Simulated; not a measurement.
# Hg2I: one candidate structure, part 2 of 3

Where does Hg2I go from the start given, anti-rutile type (P4_2/mnm, No. 136)?

DFT PBE, scalar-relativistic, plane waves, PAW. Earlier steps stand in the parts before.

## Step 3: A loose first relaxation

input.yaml reads:

```yaml
crystal:
  lattice:
    - [6.7371887184, 0.0, 0.0]
    - [0.0, 6.7371887184, 0.0]
    - [0.0, 0.0, 4.3394299995]
  atoms:
    - { symbol: Hg, position: [0.306, 0.306, 0.0] }
    - { symbol: Hg, position: [0.194, 0.806, 0.5] }
    - { symbol: Hg, position: [0.694, 0.694, 0.0] }
    - { symbol: Hg, position: [0.806, 0.194, 0.5] }
    - { symbol: I, position: [0.0, 0.0, 0.0] }
    - { symbol: I, position: [0.5, 0.5, 0.5] }
basis:
  ecutwfc: 420
kpoints:
  mp_grid: { grid: [4, 4, 4] }
hamiltonian:
  xc: pbe
scf:
  occupations: { method: gaussian, width: 0.1 }
  lower_state_search: "off"
output:
  forces: true
  stress: true
  eigenvalues: true
relax:
  adjacent_minimum: "off"
  f_tol: 0.04
  max_steps: 70
  cell: { stress_tol: 0.4 }
```

Run with:

```bash
> dft run input.yaml --threads 1 --pin off --max-ram 2560MiB --backend cpu --events-out ev --progress --plain --runs-dir out
```

What it wrote:

```text
Warning: RAYON_NUM_THREADS=1 ignored (pool sized by the plan → 1); use --threads N
Engine: dft, aarch64-unknown-linux-gnu
Pseudopotentials: kind: paw
Pseudopotential: Hg, paw, valence charge 20, recommended cutoff 420 eV (normal), Hg.paw
Pseudopotential: I, paw, valence charge 17, recommended cutoff 420 eV (normal), I.paw
Functional definition: PBE
  parameter kappa = 0.804
  parameter beta = 0.06672455060314922
  exchange = pbe_x(kappa = kappa, mu = beta*pi^2/3)
  correlation = pbe_c(beta = beta)
Crystal: 6 atoms, lattice volume = 196.965 Å³
Basis set: ecut = 420 eV, 3855 PW (Γ), exchange–correlation on 96×96×60 points (8 copies of the dense FFT grid, shifted against one another)
Bands: 69, of which v1, the nominal top of the filled ones, is band 57 counted from 1 (56 counted from 0)
Symmetry: 16 space group operations
Space group: P42/mnm (ITA 136), of the structure as read, at distance tolerance 5.8e-5 Å
k-points: 18 of 64
Non-local potential: Hg, projectors of the file, l = 0: 3, l = 1: 2, l = 2: 2, l = 3: 1
Non-local potential: I, projectors of the file, l = 0: 2, l = 1: 2, l = 2: 2, l = 3: 2
PAW form: soft (Blöchl's): semilocal exchange-correlation on the pseudo side does not see the compensation charge
PAW one-centre angular grid: Hg, 590 points (default); XC on 64 Gauss nodes
PAW one-centre angular grid: I, 590 points (default); XC on 64 Gauss nodes
Initial density: superposition of atomic densities (neutral atoms: chi_scale 0, normalization atom), corrected by the library's trained network
Initial wavefunctions: pseudopotential atomic-orbital guess
Functional: x = pbe(κ = 0.804, μ = 0.2195149727645171), c = pbe(β = 0.06672455060314922)
SCF iter   1: F=—  HF=-70276.427478 eV  |F-HF|=—  |Δ(HF+E_count)|=         —  Δρ=2.88e-3  dr2=3.10e-2  ethr=1.77e-3  ⟨swp⟩=8.9  Hψ=5473  notcnv=0  defer=11
preconditioner: auto → LDOS  [metal: Δε(μ)=0.069 eV  Ē_g=10.527 eV  σ=0.100 eV  W_gap=0.36  n_scr=46 (ndim 8)  ℏωp=20.8 eV  f_vac=0.183  D(μ)=6.03/eV (n_scr^D=38)  β→1.0]
SCF iter   2: F=—  HF=-70276.425009 eV  |F-HF|=—  |Δ(HF+E_count)|=   2.47e-3  Δρ=1.80e-3  dr2=8.76e-3  ethr=2.72e-5  ⟨swp⟩=2.2  Hψ=2005  notcnv=0  defer=20
SCF iter   3: F=—  HF=-70276.424056 eV  |F-HF|=—  |Δ(HF+E_count)|=   9.53e-4  Δρ=1.19e-3  dr2=3.47e-3  ethr=7.68e-6  ⟨swp⟩=2.0  Hψ=2106  notcnv=0  defer=20
SCF iter   4: F=—  HF=-70276.423084 eV  |F-HF|=—  |Δ(HF+E_count)|=   9.71e-4  Δρ=4.00e-4  dr2=5.94e-4  ethr=3.04e-6  ⟨swp⟩=2.1  Hψ=2070  notcnv=0  defer=20
SCF iter   5: F=—  HF=-70276.422955 eV  |F-HF|=—  |Δ(HF+E_count)|=   1.29e-4  Δρ=1.38e-4  dr2=7.43e-5  ethr=5.21e-7  ⟨swp⟩=2.0  Hψ=1637  notcnv=0  defer=20
SCF iter   6: F=—  HF=-70276.422929 eV  |F-HF|=—  |Δ(HF+E_count)|=   2.55e-5  Δρ=5.78e-5  dr2=9.26e-6  ethr=6.51e-8  ⟨swp⟩=2.0  Hψ=1891  notcnv=0  defer=20
SCF iter   7: F=—  HF=-70276.422928 eV  |F-HF|=—  |Δ(HF+E_count)|=   1.18e-6  Δρ=2.05e-5  dr2=1.27e-6  ethr=8.12e-9  ⟨swp⟩=2.0  Hψ=1675  notcnv=0  defer=20
SCF iter   8: F=—  HF=-70276.422928 eV  |F-HF|=—  |Δ(HF+E_count)|=   6.72e-8  Δρ=6.03e-6  dr2=1.13e-7  ethr=1.12e-9  ⟨swp⟩=2.0  Hψ=1681  notcnv=0  defer=20
SCF iter   9: F=-70276.422928 eV  HF=-70276.422928 eV  |F-HF|=1.71e-8  |Δ(HF+E_count)|=   4.83e-8  Δρ=1.76e-6  dr2=7.51e-9  ethr=8.77e-11  ⟨swp⟩=12.1  Hψ=5657  notcnv=0
SCF 1 converged in 9 iterations: F = -70276.422928 eV  dr2 = 7.51e-9
relax step   1: F+E_penalty+E_count = -70276.42292833 eV  Δ(F+E_penalty+E_count) = +0.000e0 eV  max|allowed force component| = 4.762e-1 eV/Å  Δτ_max = 0.0000 Å  P = +11.315 GPa  Ω = 196.965 Å³  (9 SCF iters, dr2 threshold 1.00e-7 eV, accepted)
Crystal: 6 atoms, lattice volume = 222.269 Å³
Basis set: ecut = 420 eV, 4339 PW (Γ), exchange–correlation on 96×96×60 points (8 copies of the dense FFT grid, shifted against one another)
Initial density: handed on by an earlier stage of this run
Initial wavefunctions: those handed on with the density
iter 1 solved again at ethr=9.82e-5 eV; its pass at ethr=3.10e-3 eV (dr2=1.12e-1 eV) is discarded
SCF iter   1: F=—  HF=-70277.898681 eV  |F-HF|=—  |Δ(HF+E_count)|=         —  Δρ=4.39e-3  dr2=1.12e-1  ethr=9.82e-5  ⟨swp⟩=2.4  Hψ=6483  notcnv=0
preconditioner: auto → LDOS  [metal: Δε(μ)=0.063 eV  Ē_g=10.046 eV  σ=0.100 eV  W_gap=0.34  n_scr=62 (ndim 8)  ℏωp=19.6 eV  f_vac=0.227  D(μ)=5.85/eV (n_scr^D=38)  β→1.0]
SCF iter   2: F=—  HF=-70277.872969 eV  |F-HF|=—  |Δ(HF+E_count)|=   2.57e-2  Δρ=2.86e-3  dr2=3.46e-2  ethr=9.82e-5  ⟨swp⟩=2.0  Hψ=2007  notcnv=0
SCF iter   3: F=—  HF=-70277.868653 eV  |F-HF|=—  |Δ(HF+E_count)|=   4.32e-3  Δρ=2.33e-3  dr2=1.56e-2  ethr=3.03e-5  ⟨swp⟩=2.8  Hψ=2202  notcnv=0
SCF iter   4: F=—  HF=-70277.863318 eV  |F-HF|=—  |Δ(HF+E_count)|=   5.33e-3  Δρ=7.44e-4  dr2=1.93e-3  ethr=1.37e-5  ⟨swp⟩=2.1  Hψ=1849  notcnv=0
SCF iter   5: F=—  HF=-70277.862805 eV  |F-HF|=—  |Δ(HF+E_count)|=   5.13e-4  Δρ=1.88e-4  dr2=1.34e-4  ethr=1.69e-6  ⟨swp⟩=2.1  Hψ=1779  notcnv=0
SCF iter   6: F=—  HF=-70277.862749 eV  |F-HF|=—  |Δ(HF+E_count)|=   5.57e-5  Δρ=9.88e-5  dr2=3.05e-5  ethr=1.18e-7  ⟨swp⟩=2.1  Hψ=1795  notcnv=0  defer=1
SCF iter   7: F=—  HF=-70277.862742 eV  |F-HF|=—  |Δ(HF+E_count)|=   7.46e-6  Δρ=2.21e-5  dr2=1.22e-6  ethr=2.67e-8  ⟨swp⟩=2.0  Hψ=1831  notcnv=0  defer=1
SCF iter   8: F=-70277.862742 eV  HF=-70277.862742 eV  |F-HF|=3.23e-8  |Δ(HF+E_count)|=   4.56e-7  Δρ=3.13e-6  dr2=2.12e-8  ethr=5.26e-10  ⟨swp⟩=9.2  Hψ=5644  notcnv=0
the search or the solves at the SCF's close seem to have found levels that the self-consistency loop had missed (the run counts 1). By its estimate they hold under 1e-12 electrons; where the run keeps them, the occupations were computed again with them
SCF 2 converged in 8 iterations: F = -70277.862742 eV  dr2 = 2.12e-8
relax step   2: F+E_penalty+E_count = -70277.86274234 eV  Δ(F+E_penalty+E_count) = -1.440e0 eV  max|allowed force component| = 7.813e-2 eV/Å  Δτ_max = 0.0442 Å  P = +6.183 GPa  Ω = 222.269 Å³  energy of the carried Pulay correction = -5.190e-3 eV  (8 SCF iters, dr2 threshold 6.00e-7 eV, accepted)
Crystal: 6 atoms, lattice volume = 251.480 Å³
Basis set: ecut = 420 eV, 4879 PW (Γ), exchange–correlation on 96×96×60 points (8 copies of the dense FFT grid, shifted against one another)
iter 1 solved again at ethr=6.38e-5 eV; its pass at ethr=3.10e-3 eV (dr2=7.28e-2 eV) is discarded
SCF iter   1: F=—  HF=-70278.659567 eV  |F-HF|=—  |Δ(HF+E_count)|=         —  Δρ=3.20e-3  dr2=7.30e-2  ethr=6.38e-5  ⟨swp⟩=3.2  Hψ=7134  notcnv=0  defer=1
preconditioner: auto → LDOS  [metal: Δε(μ)=0.054 eV  Ē_g=9.651 eV  σ=0.100 eV  W_gap=0.29  n_scr=62 (ndim 8)  ℏωp=18.4 eV  f_vac=0.272  D(μ)=6.51/eV (n_scr^D=38)  β→1.0]
SCF iter   2: F=—  HF=-70278.644133 eV  |F-HF|=—  |Δ(HF+E_count)|=   1.54e-2  Δρ=2.15e-3  dr2=2.55e-2  ethr=6.38e-5  ⟨swp⟩=2.0  Hψ=1848  notcnv=0  defer=1
SCF iter   3: F=—  HF=-70278.640722 eV  |F-HF|=—  |Δ(HF+E_count)|=   3.41e-3  Δρ=1.63e-3  dr2=1.41e-2  ethr=2.24e-5  ⟨swp⟩=2.0  Hψ=1967  notcnv=0  defer=1
SCF iter   4: F=—  HF=-70278.636051 eV  |F-HF|=—  |Δ(HF+E_count)|=   4.67e-3  Δρ=5.01e-4  dr2=1.04e-3  ethr=1.24e-5  ⟨swp⟩=2.1  Hψ=1810  notcnv=0  defer=1
SCF iter   5: F=—  HF=-70278.635729 eV  |F-HF|=—  |Δ(HF+E_count)|=   3.22e-4  Δρ=1.11e-4  dr2=2.54e-5  ethr=9.16e-7  ⟨swp⟩=2.0  Hψ=2114  notcnv=0  defer=1
SCF iter   6: F=—  HF=-70278.635788 eV  |F-HF|=—  |Δ(HF+E_count)|=   5.87e-5  Δρ=4.31e-5  dr2=3.61e-6  ethr=2.23e-8  ⟨swp⟩=2.3  Hψ=2312  notcnv=0  defer=1
SCF iter   7: F=-70278.635787 eV  HF=-70278.635787 eV  |F-HF|=1.19e-7  |Δ(HF+E_count)|=   4.87e-7  Δρ=1.21e-5  dr2=3.83e-7  ethr=5.26e-10  ⟨swp⟩=10.1  Hψ=6708  notcnv=0
SCF 3 converged in 7 iterations: F = -70278.635787 eV  dr2 = 3.83e-7
relax step   3: F+E_penalty+E_count = -70278.63578696 eV  Δ(F+E_penalty+E_count) = -7.730e-1 eV  max|allowed force component| = 4.510e-2 eV/Å  Δτ_max = 0.0138 Å  P = +2.589 GPa  Ω = 251.480 Å³  energy of the carried Pulay correction = -1.046e-2 eV  (7 SCF iters, dr2 threshold 6.00e-7 eV, accepted)
[... 12 lines left out ...]
relax step   4: F+E_penalty+E_count = -70278.86637403 eV  Δ(F+E_penalty+E_count) = -2.306e-1 eV  max|allowed force component| = 2.168e-2 eV/Å  Δτ_max = 0.0108 Å  P = +0.333 GPa  Ω = 277.507 Å³  energy of the carried Pulay correction = -1.462e-2 eV  (7 SCF iters, dr2 threshold 6.00e-7 eV, accepted)
[... 14 lines left out ...]
relax step   5: F+E_penalty+E_count = -70278.94058150 eV  Δ(F+E_penalty+E_count) = -7.421e-2 eV  max|allowed force component| = 2.119e-2 eV/Å  Δτ_max = 0.0000 Å  P = +0.974 GPa  Ω = 277.507 Å³  stress off target by 1.27e0 GPa  SCF on the basis re-selected at this cell (its energy is not comparable with the rows above)  (9 SCF iters)
[... 13 lines left out ...]
relax step   6: F+E_penalty+E_count = -70278.99540125 eV  Δ(F+E_penalty+E_count) = -5.482e-2 eV  max|allowed force component| = 1.122e-2 eV/Å  Δτ_max = 0.0037 Å  P = +0.425 GPa  Ω = 290.112 Å³  energy of the carried Pulay correction = -1.718e-3 eV  (7 SCF iters, dr2 threshold 6.00e-7 eV, accepted)
[... 12 lines left out ...]
relax step   7: F+E_penalty+E_count = -70279.01449757 eV  Δ(F+E_penalty+E_count) = -1.910e-2 eV  max|allowed force component| = 4.040e-3 eV/Å  Δτ_max = 0.0370 Å  P = -0.012 GPa  Ω = 301.816 Å³  energy of the carried Pulay correction = -3.222e-3 eV  (7 SCF iters, dr2 threshold 6.00e-7 eV, accepted)
Basis set: ecut = 420 eV, 5913 PW (Γ), exchange–correlation on 108×108×72 points (8 copies of the dense FFT grid, shifted against one another)
iter 1 solved again at ethr=1.68e-7 eV; its pass at ethr=3.10e-3 eV (dr2=1.92e-4 eV) is discarded
SCF iter   1: F=—  HF=-70278.967829 eV  |F-HF|=—  |Δ(HF+E_count)|=         —  Δρ=6.74e-4  dr2=6.06e-5  ethr=1.68e-7  ⟨swp⟩=3.7  Hψ=8104  notcnv=0
preconditioner: auto → LDOS  [insulator: Δε(μ)=0.143 eV  Ē_g=9.256 eV  σ=0.100 eV  W_gap=0.52  n_scr=62 (ndim 8)  ℏωp=16.8 eV  f_vac=0.325  D(μ)=8.36/eV (n_scr^D=62)  ε∞_Penn≈4.3  β→1.0]
SCF iter   2: F=—  HF=-70279.016717 eV  |F-HF|=—  |Δ(HF+E_count)|=   4.89e-2  Δρ=4.32e-5  dr2=1.48e-5  ethr=5.31e-8  ⟨swp⟩=3.1  Hψ=2127  notcnv=0
SCF iter   3: F=—  HF=-70279.016698 eV  |F-HF|=—  |Δ(HF+E_count)|=   1.87e-5  Δρ=2.49e-5  dr2=2.74e-6  ethr=1.30e-8  ⟨swp⟩=2.1  Hψ=1752  notcnv=0
SCF iter   4: F=—  HF=-70279.017039 eV  |F-HF|=—  |Δ(HF+E_count)|=   3.40e-4  Δρ=1.43e-5  dr2=1.20e-6  ethr=2.40e-9  ⟨swp⟩=2.0  Hψ=1768  notcnv=0
SCF iter   5: F=—  HF=-70279.017040 eV  |F-HF|=—  |Δ(HF+E_count)|=   9.90e-7  Δρ=2.25e-6  dr2=1.62e-8  ethr=1.06e-9  ⟨swp⟩=2.0  Hψ=1763  notcnv=0
SCF iter   6: F=—  HF=-70279.017040 eV  |F-HF|=—  |Δ(HF+E_count)|=   1.85e-7  Δρ=1.00e-6  dr2=4.19e-9  ethr=3.37e-12  ⟨swp⟩=9.2  Hψ=5789  notcnv=0
SCF iter   7: F=-70279.017040 eV  HF=-70279.017040 eV  |F-HF|=9.90e-10  |Δ(HF+E_count)|=   1.11e-9  Δρ=3.50e-7  dr2=8.02e-10  ethr=3.37e-12  ⟨swp⟩=4.0  Hψ=3928  notcnv=0
SCF 8 converged in 7 iterations: F = -70279.017040 eV  dr2 = 8.02e-10
relax step   8: F+E_penalty+E_count = -70279.01703970 eV  Δ(F+E_penalty+E_count) = -2.542e-3 eV  max|allowed force component| = 4.020e-3 eV/Å  Δτ_max = 0.0000 Å  P = -0.019 GPa  Ω = 301.816 Å³  stress off target by 2.54e-2 GPa  SCF on the basis re-selected at this cell (its energy is not comparable with the rows above)  (7 SCF iters)
basis re-selected at this cell: Δ(F+E_penalty+E_count) = -2.542e-3 eV, ΔP = -0.006 GPa vs the last step (what re-selecting the basis moved, of the pressure what is left beyond the Pulay correction that the steps carried, after the strain that the cell walked since its last selection, with what the two solves' SCF thresholds leave and, on support functions, any second-order correction that the steps lacked; it is no measure of the basis error at this ecutwfc). The dense FFT grid was sized anew with the basis: this SCF ran on 54×54×36 points, the steps before it on 50×50×36, so part of this shift can come from that change (see relax.cell in the input reference). This SCF's stress stands 2.54e-2 GPa from its target on what of the cell is left free (relax.cell.stress_tol is 4.00e-1 GPa) and its largest allowed force component is 4.02e-3 eV/Å (relax.f_tol is 4.00e-2 eV/Å): within both
SCF converged after 7 iterations
Free energy (F): -70279.017040 eV
Harris-Foulkes:  -70279.017040 eV  (|F-HF|=9.90e-10)
Internal energy: -70278.975304 eV  (E = F + TS)
E sigma→0 (E₀):  -70278.996172 eV
Entropy (-TS):   -0.041736 eV (-6.956 meV/atom)
Fermi energy:    4.020215 eV
--- Per-component energies (eV) ---
  E_band       = -3142.543203
  E_kinetic    = 2795.490316
  E_local      = -19955.896993  (includes V_loc(G=0)·N_el)
  E_nonlocal   = 109.156052
  E_hartree    = 8908.833179
  E_xc         = -1134.096608
  E_vxc        = -1300.182530  (∫ρ·V_xc dr)
  E_paw        = -49414.041764  (= ΣΔE_a)
  E_vpaw       = -2608.778046  (= ΣTr[D̂ρ^β])
  E_aug_tail   = 0.003716  (compensation charges beyond the density's cutoff)
  E_ewald      = -11588.423203
  E_smearing   = -0.041736  (= −TS)
  E_closure    = 0.000000  (closes the sum)
  Σ components = -70279.017040   (vs F -70279.017040, Δ=0.00e0)
--- Forces (eV/Å), atoms counted from 1 ---
  atom   1  Hg    -0.00402025    -0.00402025     0.00000000
  atom   2  Hg     0.00402025    -0.00402025     0.00000000
  atom   3  Hg     0.00402025     0.00402025     0.00000000
  atom   4  Hg    -0.00402025     0.00402025     0.00000000
  atom   5  I     -0.00000000     0.00000000     0.00000000
  atom   6  I      0.00000000     0.00000000     0.00000000
  max |Σ_I F_I| component: 6.07e-18 eV/Å
--- Stress (GPa, compression-positive) ---
       -0.025447       0.000000       0.000000
        0.000000      -0.025447       0.000000
        0.000000       0.000000      -0.005212
  P = ⅓ Tr σ = -0.0187 GPa (-0.187 kbar)
--- Band table (eV; the first three rows and the last of 18) ---
  k-point 0: bands = ["-109.4748", "-109.4748", "-109.4748", "-109.4748", "-57.9456", "-57.9456", "-57.9456", "-57.9455", "-57.9256", "-57.9255", "-57.9253", "-57.9253", "-57.9223", "-57.9223", "-57.9223", "-57.9223", "-40.9507", "-40.9507", "-40.9491", "-40.9491", "-40.9242", "-40.9242", "-40.9181", "-40.9181", "-40.9121", "-40.9121", "-8.4148", "-8.3402", "-1.7011", "-1.5080", "-1.5080", "-1.4701", "-1.4701", "-1.4608", "-1.4406", "-1.4184", "-1.4023", "-1.4023", "-1.3948", "-1.3727", "-1.3668", "-1.3629", "-1.3629", "-1.3325", "-1.3101", "-1.3101", "-1.3065", "-1.2995", "0.3621", "0.3621", "1.2924", "1.7534", "1.8698", "1.8698", "2.0614", "2.3334", "4.5773", "4.5773", "5.8622", "6.9635", "7.5748", "8.3689", "8.3689", "8.5653", "8.5653", "9.5052", "10.2315", "10.9322", "11.1672"]
  k-point 1: bands = ["-109.4748", "-109.4748", "-109.4748", "-109.4748", "-57.9456", "-57.9456", "-57.9456", "-57.9456", "-57.9255", "-57.9255", "-57.9253", "-57.9253", "-57.9223", "-57.9223", "-57.9223", "-57.9223", "-40.9507", "-40.9507", "-40.9491", "-40.9491", "-40.9242", "-40.9242", "-40.9181", "-40.9181", "-40.9121", "-40.9121", "-8.3853", "-8.3324", "-1.6416", "-1.4940", "-1.4940", "-1.4810", "-1.4589", "-1.4589", "-1.4200", "-1.4062", "-1.4062", "-1.3994", "-1.3960", "-1.3536", "-1.3533", "-1.3533", "-1.3420", "-1.3359", "-1.3196", "-1.3196", "-1.3047", "-1.3001", "0.5516", "0.5516", "0.5713", "0.6170", "1.8749", "1.8749", "3.0332", "3.2759", "3.9321", "3.9321", "6.2405", "7.6914", "7.7345", "7.7345", "8.2391", "8.2463", "8.9518", "9.0089", "9.6519", "9.6519", "11.1164"]
  k-point 2: bands = ["-109.4748", "-109.4748", "-109.4748", "-109.4748", "-57.9456", "-57.9456", "-57.9456", "-57.9456", "-57.9255", "-57.9255", "-57.9253", "-57.9253", "-57.9223", "-57.9223", "-57.9223", "-57.9223", "-40.9507", "-40.9507", "-40.9491", "-40.9491", "-40.9242", "-40.9242", "-40.9181", "-40.9181", "-40.9121", "-40.9121", "-8.3400", "-8.3400", "-1.5157", "-1.5157", "-1.5018", "-1.5018", "-1.4404", "-1.4404", "-1.4006", "-1.4006", "-1.3800", "-1.3800", "-1.3764", "-1.3764", "-1.3473", "-1.3473", "-1.3224", "-1.3224", "-1.3218", "-1.3218", "-1.3163", "-1.3163", "0.0873", "0.0873", "0.8474", "0.8474", "1.7781", "1.7781", "3.3856", "3.3856", "3.7116", "3.7116", "7.3241", "7.3241", "7.4911", "7.4911", "7.6276", "7.6276", "9.1376", "9.1376", "10.3026", "10.3026", "10.7357"]
  k-point 17: bands = ["-109.4748", "-109.4748", "-109.4748", "-109.4748", "-57.9456", "-57.9456", "-57.9456", "-57.9456", "-57.9255", "-57.9255", "-57.9253", "-57.9253", "-57.9223", "-57.9223", "-57.9223", "-57.9223", "-40.9507", "-40.9507", "-40.9491", "-40.9491", "-40.9242", "-40.9242", "-40.9181", "-40.9181", "-40.9121", "-40.9121", "-8.3394", "-8.3394", "-1.4952", "-1.4952", "-1.4843", "-1.4843", "-1.4838", "-1.4838", "-1.3987", "-1.3987", "-1.3888", "-1.3888", "-1.3794", "-1.3794", "-1.3372", "-1.3372", "-1.3320", "-1.3320", "-1.3260", "-1.3260", "-1.2936", "-1.2936", "0.1384", "0.1384", "0.7727", "0.7727", "1.6995", "1.6995", "3.3691", "3.3691", "3.8247", "3.8247", "6.7367", "6.7367", "7.6129", "7.6129", "8.9983", "8.9983", "9.4712", "9.4712", "10.6216", "10.6216", "10.8317"]
--- Relaxed structure (6 steps of the walk, 6 accepted, 2 SCFs on fresh bases) ---
  F+E_penalty+E_count = -70279.01703970 eV   max|allowed force component| = 4.020e-3 eV/Å   (the final SCF, on the basis selected at the relaxed cell)
  cell:  # Å, volume = 301.8158 Å³
    - [7.562569794696583, 1.0035407401459046e-33, 0.0]
    - [1.0035407401459046e-33, 7.562569794696583, 0.0]
    - [0.0, 0.0, 5.27719494584597]
  atoms:
    - { symbol: Hg, position: [0.30821282236842273, 0.30821282236842273, 0.0] }
    - { symbol: Hg, position: [0.19178717763157718, 0.8082128223684226, 0.49999999999999994] }
    - { symbol: Hg, position: [0.691787177631577, 0.691787177631577, 0.0] }
    - { symbol: Hg, position: [0.8082128223684226, 0.19178717763157718, 0.49999999999999994] }
    - { symbol: I, position: [2.1457064022850944e-20, 5.364266005712545e-20, 0.0] }
    - { symbol: I, position: [0.5, 0.5, 0.49999999999999994] }
```

Wall time 2.2 min (1 thread of Arm Neoverse V2, shared host); peak memory 0.64 GiB.

Step by step:

```
step  E - E(step 1) (eV/cell)  largest force component (eV/Å)  pressure (GPa)  volume (Å³)
   1                   0.0000                          0.4762           11.31       196.97
   2                  -1.4398                          0.0781            6.18       222.27
   3                  -2.2129                          0.0451            2.59       251.48
   4                  -2.4434                          0.0217            0.33       277.51
   5                  -2.5177                          0.0212            0.97       277.51
   6                  -2.5725                          0.0112            0.43       290.11
   7                  -2.5916                          0.0040           -0.01       301.82
   8                  -2.5941                          0.0040           -0.02       301.82
```

Step 1 is the start. Steps 5, 8 each repeat the geometry before them on a plane-wave basis chosen anew, so the energy can jump there without any move.

|  | before | after | change |
| --- | --- | --- | --- |
| a (Å) | 6.737 | 7.563 | +12.3 % |
| b (Å) | 6.737 | 7.563 | +12.3 % |
| c (Å) | 4.339 | 5.277 | +21.6 % |
| volume (Å³/atom) | 32.83 | 50.30 | +53.2 % |
| shortest distance (Å) | 2.850 | 3.296 | +15.6 % |
| space group (0.01 Å) | P4_2/mnm | P4_2/mnm | same |

Forces and stress were held to the start's 16 operations: a distortion of lower symmetry was not tested.

(Part 2 of 3 ends here.)
